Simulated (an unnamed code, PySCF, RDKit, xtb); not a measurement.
# Ga2NH3ClF: from the formula to a structure, part 2 of 2

Task: start from the formula Ga2NH3ClF, draw up candidate structures, narrow them down in stages, and characterise the one that lies lowest at 298.15 K.

xtb, the unnamed code and PySCF; isolated molecules.

### Step 11. c296ar at MP2/def2-TZVPP

input.yaml

```yaml
basis:
  gaussian:
    orbitals: def2-TZVPP
crystal:
  periodic: [false, false, false]
  atoms:
    - {symbol: Cl, position_ang: [0.325144, 4.997211, 0.597459]}
    - {symbol: F, position_ang: [-0.972598, 2.525375, 2.338971]}
    - {symbol: Ga, position_ang: [-0.590601, 2.999424, 0.509422]}
    - {symbol: Ga, position_ang: [0.586160, 1.287442, 2.828656]}
    - {symbol: N, position_ang: [0.901731, 1.714413, 0.659843]}
    - {symbol: H, position_ang: [-1.827418, 2.721064, -0.401620]}
    - {symbol: H, position_ang: [0.824712, 0.896089, 0.053658]}
    - {symbol: H, position_ang: [1.801158, 2.153139, 0.455338]}
correlation:
  method: mp2
  frozen_orbitals: {Ga: 9, F: 1, "N": 1, H: 0, Cl: 5}
```

On the command line:

```bash
$ dft run input.yaml --threads 2 --pin off --max-ram 4350MiB --events-out events.jsonl --progress --plain --runs-dir runs
```

What it wrote, cut to the lines that bear on the results:

```text
Warning: RAYON_NUM_THREADS=2 ignored (pool sized by the plan → 2); use --threads N
Functional definition: HF
  name "HF"
[...]
1516 factors; integrals over basis functions are off by at most 1.0e-3 eV
[...]
mean field -121414.32879328 eV, -4461.8942855653 hartree, gradient 1.7e-6 eV, S^2 0.000000; 0 other end points of the search recorded, 0 dependent functions left out
25 core orbitals not correlated: weight in the atoms' cores, before any rotation towards them, 1.000 or more for the frozen orbitals, at most 0.000 for the correlated occupied ones
reference -121414.32879328 eV, -4461.8942855653 hartree; 24, 24 occupied and 193, 193 virtual orbitals, 1516 factors
second order -29.80537070 eV of doubles, -0.00000000 eV of singles
Total energy: -121444.13416399 eV, -4462.9896127358 hartree
```

It took 6 s on 2 threads of Intel Xeon 6975P-C (Granite Rapids), shared host; peak memory 0.7 GiB.

### Step 12. c338a at CCSD(T)/def2-SVP

input.yaml

```yaml
crystal:
  periodic: [false, false, false]
  atoms:
    - {symbol: Cl, position_ang: [1.891043, -0.673997, 0.319581]}
    - {symbol: F, position_ang: [-1.362271, -0.536856, 0.249458]}
    - {symbol: Ga, position_ang: [-0.260175, 1.408159, 3.250216]}
    - {symbol: Ga, position_ang: [0.016791, 0.022718, 1.203016]}
    - {symbol: "N", position_ang: [-1.999298, 1.774960, 3.649387]}
    - {symbol: H, position_ang: [-2.286312, 2.326210, 4.448882]}
    - {symbol: H, position_ang: [-2.783924, 1.451288, 3.098186]}
    - {symbol: H, position_ang: [0.874817, 1.963681, 4.177900]}
basis:
  gaussian: {orbitals: def2-SVP}
correlation: {method: ccsd_t, frozen_orbitals: {Ga: 9, F: 1, "N": 1, H: 0, Cl: 5}}
```

On the command line:

```bash
$ dft run input.yaml --threads 2 --pin off --max-ram 4350MiB --events-out events.jsonl --progress --plain --runs-dir runs
```

What it wrote, cut to the lines that bear on the results:

```text
Warning: RAYON_NUM_THREADS=2 ignored (pool sized by the plan → 2); use --threads N
[... 2 set-up lines as earlier in the session ...]
[...]
1224 factors; integrals over basis functions are off by at most 1.0e-3 eV
[...]
mean field -121390.17151209 eV, -4461.0065218559 hartree, gradient 7.7e-7 eV, S^2 0.000000; 0 other end points of the search recorded, 0 dependent functions left out
25 core orbitals not correlated: weight in the atoms' cores, before any rotation towards them, 1.000 or more for the frozen orbitals, at most 0.000 for the correlated occupied ones
reference -121390.17151209 eV, -4461.0065218559 hartree; 24, 24 occupied and 76, 76 virtual orbitals, 1224 factors
second order -24.70595087 eV of doubles, -0.00000000 eV of singles
cycle   1  -24.05591789 eV  change    6.5e-1 eV  update   1.4e-1
[...]
cycle  10  -24.96926951 eV  change   -3.7e-5 eV  update   3.3e-5
perturbative correction -0.70657034 eV, -0.0259659809 hartree
Total energy: -121415.84735194 eV, -4461.9500915666 hartree
```

Wall time 13 s (2 threads of Intel Xeon 6975P-C (Granite Rapids), shared host); peak memory 0.69 GiB.

### Step 13. Free energies and the winner

Energies in kcal/mol from c296ar; G adds the thermal terms to the CCSD(T)/def2-SVP + MP2/def2-TZVPP - MP2/def2-SVP energy. The columns left of the relaxed level are at the tight-binding geometries, except for labels with r, relaxed at the screening level.

| label | SMILES | spin | r2SCAN-D4/def2-SVP | B3LYP/6-31G* | HF/def2-SVP | MP2/def2-SVP | CCSD(T)/def2-SVP + MP2/def2-TZVPP - MP2/def2-SVP | G | share at equilibrium | T1 |
| --- | --- | --- | --- | --- | --- | --- | --- | --- | --- | --- |
| c296ar | [Cl][GaH]1[NH2][Ga][F]1 ‡ | singlet | 0.0 | 0.0 | 0.0 | 0.0 | 0.0 | 0.0 | 100.0 % | 0.012 |
| c338a | [NH2][GaH][Ga]([F])[Cl] | singlet | 27.9 | 30.2 | 27.6 | 25.4 | 23.0 | 20.8 | < 0.1 % | 0.016 |

‡ marks the bonded skeleton alone, with all bonds drawn single: no Lewis structure was assigned that passes a check against the bond lengths.

Lowest found: c296ar, `[Cl][GaH]1[NH2][Ga][F]1` ‡, a singlet of point group C1. Bond lengths: Cl1–Ga3 2.199 Å, F2–Ga3 1.928 Å, F2–Ga4 2.050 Å, Ga3–N5 1.975 Å, Ga4–N5 2.233 Å, Ga3–H6 1.561 Å, N5–H7 1.021 Å, N5–H8 1.021 Å. Some angles: Cl1–Ga3–F2 105.5°, Cl1–Ga3–N5 105.9°, F2–Ga3–N5 85.3°, Ga3–F2–Ga4 103.0°, F2–Ga4–N5 76.1°, Ga3–N5–Ga4 95.3°, Cl1–Ga3–H6 121.0°, F2–Ga3–H6 110.7°, N5–Ga3–H6 121.8°, Ga3–N5–H7 114.8°.

```xyz
8

Cl    0.3251    4.9972    0.5975
F    -0.9726    2.5254    2.3390
Ga   -0.5906    2.9994    0.5094
Ga    0.5862    1.2874    2.8287
N     0.9017    1.7144    0.6598
H    -1.8274    2.7211   -0.4016
H     0.8247    0.8961    0.0537
H     1.8012    2.1531    0.4553
```

‡ marks the bonded skeleton alone, with all bonds drawn single: no Lewis structure was assigned that passes a check against the bond lengths.

### Step 14. Density, orbitals and dipole (PBE0/def2-TZVPD)

input.yaml

```yaml
crystal:
  periodic: [false, false, false]
  atoms:
    - {symbol: Cl, position_ang: [0.325144, 4.997211, 0.597459]}
    - {symbol: F, position_ang: [-0.972598, 2.525375, 2.338971]}
    - {symbol: Ga, position_ang: [-0.590601, 2.999424, 0.509422]}
    - {symbol: Ga, position_ang: [0.586160, 1.287442, 2.828656]}
    - {symbol: "N", position_ang: [0.901731, 1.714413, 0.659843]}
    - {symbol: H, position_ang: [-1.827418, 2.721064, -0.401620]}
    - {symbol: H, position_ang: [0.824712, 0.896089, 0.053658]}
    - {symbol: H, position_ang: [1.801158, 2.153139, 0.455338]}
basis:
  gaussian:
    orbitals: def2-TZVPD
hamiltonian:
  xc: {name: PBE0}
output:
  forces: true
  orbitals: {seedname: orbitals}
```

On the command line:

```bash
$ dft run input.yaml --threads 2 --pin off --max-ram 4350MiB --events-out events.jsonl --progress --plain --runs-dir runs
```

What it wrote, cut to the lines that bear on the results:

```text
Warning: RAYON_NUM_THREADS=2 ignored (pool sized by the plan → 2); use --threads N
Functional definition: PBE0
  name "PBE0"
[...]
1685 factors; their error is unknown
[...]
mean field -121519.20724089 eV, -4465.7484974256 hartree, gradient 2.6e-5 eV, S^2 0.000000; 0 other end points of the search recorded, 0 dependent functions left out
[...]
reference -121519.20728804 eV, -4465.7484991583 hartree; 49, 49 occupied and 209, 209 virtual orbitals, 1685 factors
[...]
Atom 3 at     0.586160     1.287442     2.828656 Å, force     0.018096     0.052208    -0.208726 eV/Å
Atom 4 at     0.901731     1.714413     0.659843 Å, force    -0.131703     0.104643    -0.011374 eV/Å
Atom 5 at    -1.827418     2.721064    -0.401620 Å, force     0.109460     0.016639     0.093785 eV/Å
Atom 6 at     0.824712     0.896089     0.053658 Å, force     0.064388     0.204322     0.157261 eV/Å
Atom 7 at     1.801158     2.153139     0.455338 Å, force    -0.208635    -0.136768     0.033377 eV/Å
Dipole moment:     0.326503    -0.841498    -0.134435 e Å
```

Wall time 9.3 s (2 threads of Intel Xeon 6975P-C (Granite Rapids), shared host); peak memory 1.1 GiB.

### Step 15. Frequencies after a tight-binding relaxation (GFN2-xTB)

start.xyz

```xyz
8
c296ar
Cl     0.325144     4.997211     0.597459
F     -0.972598     2.525375     2.338971
Ga    -0.590601     2.999424     0.509422
Ga     0.586160     1.287442     2.828656
N      0.901731     1.714413     0.659843
H     -1.827418     2.721064    -0.401620
H      0.824712     0.896089     0.053658
H      1.801158     2.153139     0.455338
```

On the command line:

```bash
$ xtb start.xyz --gfn 2 --ohess tight
```

What it wrote, cut to the lines that bear on the results:

```text
[...]
         ::                     SUMMARY                     ::
         :::::::::::::::::::::::::::::::::::::::::::::::::::::
         :: total energy             -16.339043593903 Eh    ::
         :: gradient norm              0.000215848803 Eh/a0 ::
         :: HOMO-LUMO gap              5.475530609531 eV    ::
         ::.................................................::
         :: SCC energy               -16.385905297399 Eh    ::
         :: -> isotropic ES            0.057752326169 Eh    ::
         :: -> anisotropic ES         -0.002350385098 Eh    ::
         :: -> anisotropic XC          0.002111961368 Eh    ::
         :: -> dispersion             -0.006242759454 Eh    ::
         :: repulsion energy           0.046861703496 Eh    ::
         :: add. restraining           0.000000000000 Eh    ::
         :: total charge              -0.000000000000 e     ::
         :::::::::::::::::::::::::::::::::::::::::::::::::::::
[...]
          | TOTAL ENERGY              -16.339043593915 Eh   |
          | TOTAL ENTHALPY            -16.295920486621 Eh   |
          | TOTAL FREE ENERGY         -16.341444027202 Eh   |
          | GRADIENT NORM               0.000215897138 Eh/α |
[...]
```

### Step 16. Electronic excitations (TD-CAM-B3LYP/def2-SVPD)

An in-house driver calls PySCF's response routines at TD-CAM-B3LYP/def2-SVPD; it has no typed input.

What it wrote:

```text
coarse grid: 38984 points
cycle   1  E = -4465.8208187527  dE = -9.746e-01  |g| = 8.849e-01  |ddm| = 3.313e+00
cycle   2  E = -4465.7339733913  dE =  8.685e-02  |g| = 1.218e+00  |ddm| = 1.847e+00
cycle   3  E = -4465.9493978385  dE = -2.154e-01  |g| = 1.190e-01  |ddm| = 9.255e-01
cycle   4  E = -4465.9516721135  dE = -2.274e-03  |g| = 3.700e-02  |ddm| = 1.384e-01
cycle   5  E = -4465.9519006945  dE = -2.286e-04  |g| = 1.008e-02  |ddm| = 4.897e-02
cycle   6  E = -4465.9519235800  dE = -2.289e-05  |g| = 2.860e-03  |ddm| = 1.552e-02
cycle   7  E = -4465.9519256498  dE = -2.070e-06  |g| = 1.206e-03  |ddm| = 5.108e-03
final grid: 77040 points
cycle   8  E = -4465.9518206211  dE =  3.121e-09  |g| = 1.491e-03  |ddm| = 3.102e-03
cycle   9  E = -4465.9518203119  dE =  3.091e-07  |g| = 1.948e-03  |ddm| = 3.028e-03
cycle  10  E = -4465.9518210405  dE = -7.286e-07  |g| = 1.150e-04  |ddm| = 1.652e-03
cycle  11  E = -4465.9518210426  dE = -2.104e-09  |g| = 2.165e-05  |ddm| = 1.115e-04
cycle  12  E = -4465.9518210428  dE = -1.810e-10  |g| = 1.239e-05  |ddm| = 6.839e-05
converged SCF energy = -4465.9518210428

Static polarisability (au): isotropic 83.838, principal 73.571 81.564 96.377

Singlet excitations
state   eV       nm        f      main configurations
  1   4.6700    265.5   0.11150   H->L 0.98
  2   5.6714    218.6   0.14364   H->L+1 0.93
  3   6.3520    195.2   0.25079   H->L+2 0.86
  4   6.7719    183.1   0.31381   H->L+3 0.95
  5   6.7892    182.6   0.03227   H-1->L 0.91
  6   6.9519    178.3   0.00481   H-2->L 0.89
  7   7.1992    172.2   0.03920   H->L+4 0.81, H-1->L+4 0.08
  8   7.3008    169.8   0.11365   H-1->L+1 0.56, H->L+5 0.20

Triplet excitations (Tamm-Dancoff, eV): 3.1520 4.4193 5.5346
```

The roots found:

| excited state | energy (eV) | strength |
| --- | --- | --- |
| 1 | 4.670 | 0.1115 |
| 2 | 5.671 | 0.1436 |
| 3 | 6.352 | 0.2508 |
| 4 | 6.772 | 0.3138 |
| 5 | 6.789 | 0.0323 |
| 6 | 6.952 | 0.0048 |
| 7 | 7.199 | 0.0392 |
| 8 | 7.301 | 0.1137 |

### Step 17. NMR shieldings (GIAO PBE0/pcSseg-1)

An in-house driver calls PySCF's response routines at GIAO PBE0/pcSseg-1; it has no typed input.

What it wrote:

```text
coarse grid: 38984 points
cycle   1  E = -4465.0335705275  dE = -1.000e+00  |g| = 1.435e+00  |ddm| = 2.688e+00
cycle   2  E = -4464.7717392815  dE =  2.618e-01  |g| = 1.941e+00  |ddm| = 1.726e+00
cycle   3  E = -4465.2176223716  dE = -4.459e-01  |g| = 2.970e-01  |ddm| = 1.120e+00
cycle   4  E = -4465.2298668009  dE = -1.224e-02  |g| = 9.128e-02  |ddm| = 1.930e-01
cycle   5  E = -4465.2308447965  dE = -9.780e-04  |g| = 1.493e-02  |ddm| = 5.687e-02
cycle   6  E = -4465.2308838478  dE = -3.905e-05  |g| = 7.163e-03  |ddm| = 1.568e-02
cycle   7  E = -4465.2308933586  dE = -9.511e-06  |g| = 1.175e-03  |ddm| = 5.436e-03
final grid: 77040 points
cycle   8  E = -4465.2307909451  dE = -2.036e-08  |g| = 1.466e-03  |ddm| = 2.346e-03
cycle   9  E = -4465.2307905359  dE =  4.092e-07  |g| = 2.151e-03  |ddm| = 2.774e-03
cycle  10  E = -4465.2307913556  dE = -8.197e-07  |g| = 1.744e-04  |ddm| = 1.560e-03
cycle  11  E = -4465.2307913624  dE = -6.879e-09  |g| = 4.556e-05  |ddm| = 1.670e-04
cycle  12  E = -4465.2307913627  dE = -2.719e-10  |g| = 3.733e-06  |ddm| = 2.501e-05
converged SCF energy = -4465.2307913627

GIAO shielding tensors (ppm)
atom      isotropic    diamagn.    paramagn.     s11        s22        s33       span
  0 Cl     932.354    1147.755    -215.401    814.782    952.650   1029.630    214.848
  1 F      228.970     480.492    -251.523    116.552    254.873    315.484    198.932
  2 Ga    1470.876    2637.988   -1167.113   1359.736   1419.117   1633.774    274.038
  3 Ga    1914.415    2636.366    -721.951   1664.434   1759.334   2319.477    655.043
  4 N      183.761     318.484    -134.722    146.272    177.243    227.769     81.498
  5 H       25.995      26.789      -0.794     19.425     20.388     38.173     18.748
  6 H       30.169      33.036      -2.867     24.922     26.432     39.151     14.229
  7 H       30.231      30.978      -0.747     24.151     28.678     37.864     13.713
```

Isotropic shieldings (absolute, not shifts):

| atoms | shielding (ppm) |
| --- | --- |
| Cl1 | 932.4 |
| F2 | 229.0 |
| Ga3 | 1470.9 |
| Ga4 | 1914.4 |
| N5 | 183.8 |
| H6 | 26.00 |
| H7 | 30.17 |
| H8 | 30.23 |

### Step 18. The cation at the same geometry (PBE0/def2-TZVPD)

input.yaml

```yaml
basis:
  gaussian:
    orbitals: def2-TZVPD
crystal:
  periodic: [false, false, false]
  atoms:
    - symbol: Cl
      position_ang: [0.325144, 4.997211, 0.597459]
    - symbol: F
      position_ang: [-0.972598, 2.525375, 2.338971]
    - symbol: Ga
      position_ang: [-0.590601, 2.999424, 0.509422]
    - symbol: Ga
      position_ang: [0.586160, 1.287442, 2.828656]
    - symbol: "N"
      position_ang: [0.901731, 1.714413, 0.659843]
    - symbol: H
      position_ang: [-1.827418, 2.721064, -0.401620]
    - symbol: H
      position_ang: [0.824712, 0.896089, 0.053658]
    - symbol: H
      position_ang: [1.801158, 2.153139, 0.455338]
total_charge: 1
magnetization:
  spin_polarized: true
  initial_magnetization: 1
hamiltonian:
  xc: {name: PBE0}
```

On the command line:

```bash
$ dft run input.yaml --threads 2 --pin off --max-ram 4350MiB --events-out events.jsonl --progress --plain --runs-dir runs
```

What it wrote, cut to the lines that bear on the results:

```text
Warning: RAYON_NUM_THREADS=2 ignored (pool sized by the plan → 2); use --threads N
[... 2 set-up lines as earlier in the session ...]
[...]
1685 factors; their error is unknown
[...]
mean field -121510.15676034 eV, -4465.4158984001 hartree, gradient 1.7e-5 eV, S^2 0.760668; 6 other end points of the search recorded, 0 dependent functions left out
reference -121510.15680655 eV, -4465.4159000981 hartree; 49, 48 occupied and 209, 210 virtual orbitals, 1685 factors
Total energy: -121510.15680655 eV, -4465.4159000981 hartree
```

It took 33 s on 2 threads of Intel Xeon 6975P-C (Granite Rapids), shared host; peak memory 1.1 GiB.

Difference from the parent: 9.05 eV.

### Step 19. The anion at the same geometry (PBE0/def2-TZVPD)

input.yaml

```yaml
crystal:
  periodic: [false, false, false]
  atoms:
    - {symbol: Cl, position_ang: [0.325144, 4.997211, 0.597459]}
    - {symbol: F, position_ang: [-0.972598, 2.525375, 2.338971]}
    - {symbol: Ga, position_ang: [-0.590601, 2.999424, 0.509422]}
    - {symbol: Ga, position_ang: [0.586160, 1.287442, 2.828656]}
    - {symbol: N, position_ang: [0.901731, 1.714413, 0.659843]}
    - {symbol: H, position_ang: [-1.827418, 2.721064, -0.401620]}
    - {symbol: H, position_ang: [0.824712, 0.896089, 0.053658]}
    - {symbol: H, position_ang: [1.801158, 2.153139, 0.455338]}
basis:
  gaussian:
    orbitals: def2-TZVPD
total_charge: -1
magnetization:
  spin_polarized: true
  initial_magnetization: 1
hamiltonian:
  xc: pbe0
scf:
  lower_state_search: off
```

On the command line:

```bash
$ dft run input.yaml --threads 2 --pin off --max-ram 4350MiB --events-out events.jsonl --progress --plain --runs-dir runs
```

What it wrote, cut to the lines that bear on the results:

```text
Warning: RAYON_NUM_THREADS=2 ignored (pool sized by the plan → 2); use --threads N
[... 2 set-up lines as earlier in the session ...]
[...]
1685 factors; their error is unknown
[...]
mean field -121519.32201777 eV, -4465.7527153984 hartree, gradient 5.3e-6 eV, S^2 0.756059; 0 other end points of the search recorded, 0 dependent functions left out
reference -121519.32206278 eV, -4465.7527170523 hartree; 50, 49 occupied and 208, 209 virtual orbitals, 1685 factors
Total energy: -121519.32206278 eV, -4465.7527170523 hartree
Checks for a lower state left out: stability, starts, cluster_reference, orbital_swaps, neighbouring_geometries, increment
```

Wall time 12 s (2 threads of Intel Xeon 6975P-C (Granite Rapids), shared host); peak memory 0.97 GiB.

Parent less the species with the added electron: 0.11 eV.

### Step 20. The triplet at the same geometry (PBE0/def2-TZVPD)

input.yaml

```yaml
crystal:
  periodic: [false, false, false]
  atoms:
    - symbol: Cl
      position_ang: [0.325144, 4.997211, 0.597459]
    - symbol: F
      position_ang: [-0.972598, 2.525375, 2.338971]
    - symbol: Ga
      position_ang: [-0.590601, 2.999424, 0.509422]
    - symbol: Ga
      position_ang: [0.586160, 1.287442, 2.828656]
    - symbol: N
      position_ang: [0.901731, 1.714413, 0.659843]
    - symbol: H
      position_ang: [-1.827418, 2.721064, -0.401620]
    - symbol: H
      position_ang: [0.824712, 0.896089, 0.053658]
    - symbol: H
      position_ang: [1.801158, 2.153139, 0.455338]
basis:
  gaussian:
    orbitals: def2-TZVPD
magnetization:
  spin_polarized: true
  initial_magnetization: 2
hamiltonian:
  xc: pbe0
```

On the command line:

```bash
$ dft run input.yaml --threads 2 --pin off --max-ram 4350MiB --events-out events.jsonl --progress --plain --runs-dir runs
```

What it wrote, cut to the lines that bear on the results:

```text
Warning: RAYON_NUM_THREADS=2 ignored (pool sized by the plan → 2); use --threads N
[... 2 set-up lines as earlier in the session ...]
[...]
1685 factors; their error is unknown
[...]
mean field -121516.14100310 eV, -4465.6358152652 hartree, gradient 1.5e-5 eV, S^2 2.003109; 2 other end points of the search recorded, 0 dependent functions left out
reference -121516.14105069 eV, -4465.6358170143 hartree; 50, 48 occupied and 208, 210 virtual orbitals, 1685 factors
Total energy: -121516.14105069 eV, -4465.6358170143 hartree
```

It took 20 s on 2 threads of Intel Xeon 6975P-C (Granite Rapids), shared host; peak memory 1.1 GiB.

It lies 3.07 eV above the singlet.

### Step 21. Outcome

What follows sums up all 2 parts.

| quantity | value |
| --- | --- |
| lowest structure found | [Cl][GaH]1[NH2][Ga][F]1 ‡, singlet, C1 |
| next finalist | [NH2][GaH][Ga]([F])[Cl], singlet, 20.8 kcal/mol higher in G |
| share at equilibrium, among the finalists | 100.0 % |
| funnel | 43 starts, 30 minima at GFN2-xTB, 14 screening runs, 2 rescued, 3 relaxed, 2 ranked |
| harmonic wavenumbers, lowest and highest (B3LYP/6-31G*) | 39 and 3554 cm⁻¹ |
| rotational constants, same geometry | 0.1092, 0.02819, 0.02706 cm⁻¹ |
| dipole moment (PBE0/def2-TZVPD) | 4.38 D |
| HOMO energy (PBE0/def2-TZVPD) | -7.11 eV |
| LUMO energy (PBE0/def2-TZVPD) | -1.68 eV |
| HOMO–LUMO gap (PBE0/def2-TZVPD) | 5.43 eV |
| lowest excitation (TD-CAM-B3LYP/def2-SVPD) | 4.67 eV (f = 0.112) |
| strongest of the states computed, same level | 6.77 eV (f = 0.314) |
| lowest triplet excitation, same level, Tamm-Dancoff | 3.15 eV |
| vertical ionisation energy | 9.05 eV |
| vertical electron affinity | 0.11 eV |
| vertical triplet less singlet | +3.07 eV |

In words: The search ends on `[Cl][GaH]1[NH2][Ga][F]1` ‡. The margin of 20.8 kcal/mol over the next finalist is beyond the usual error of the last level; it says nothing of structures that weren't ranked. r2SCAN-D4/def2-SVP, B3LYP/6-31G*, HF/def2-SVP and MP2/def2-SVP already put its bonding pattern lowest among the structures in one piece. 3 minima inside the window were never screened. The search is not exhaustive (a finite list of starts, one conformer a finalist), so a lower isomer can't be ruled out. Patterns outside the rules of the enumeration were met only by chance.

‡ marks the bonded skeleton alone, with all bonds drawn single: no Lewis structure was assigned that passes a check against the bond lengths.
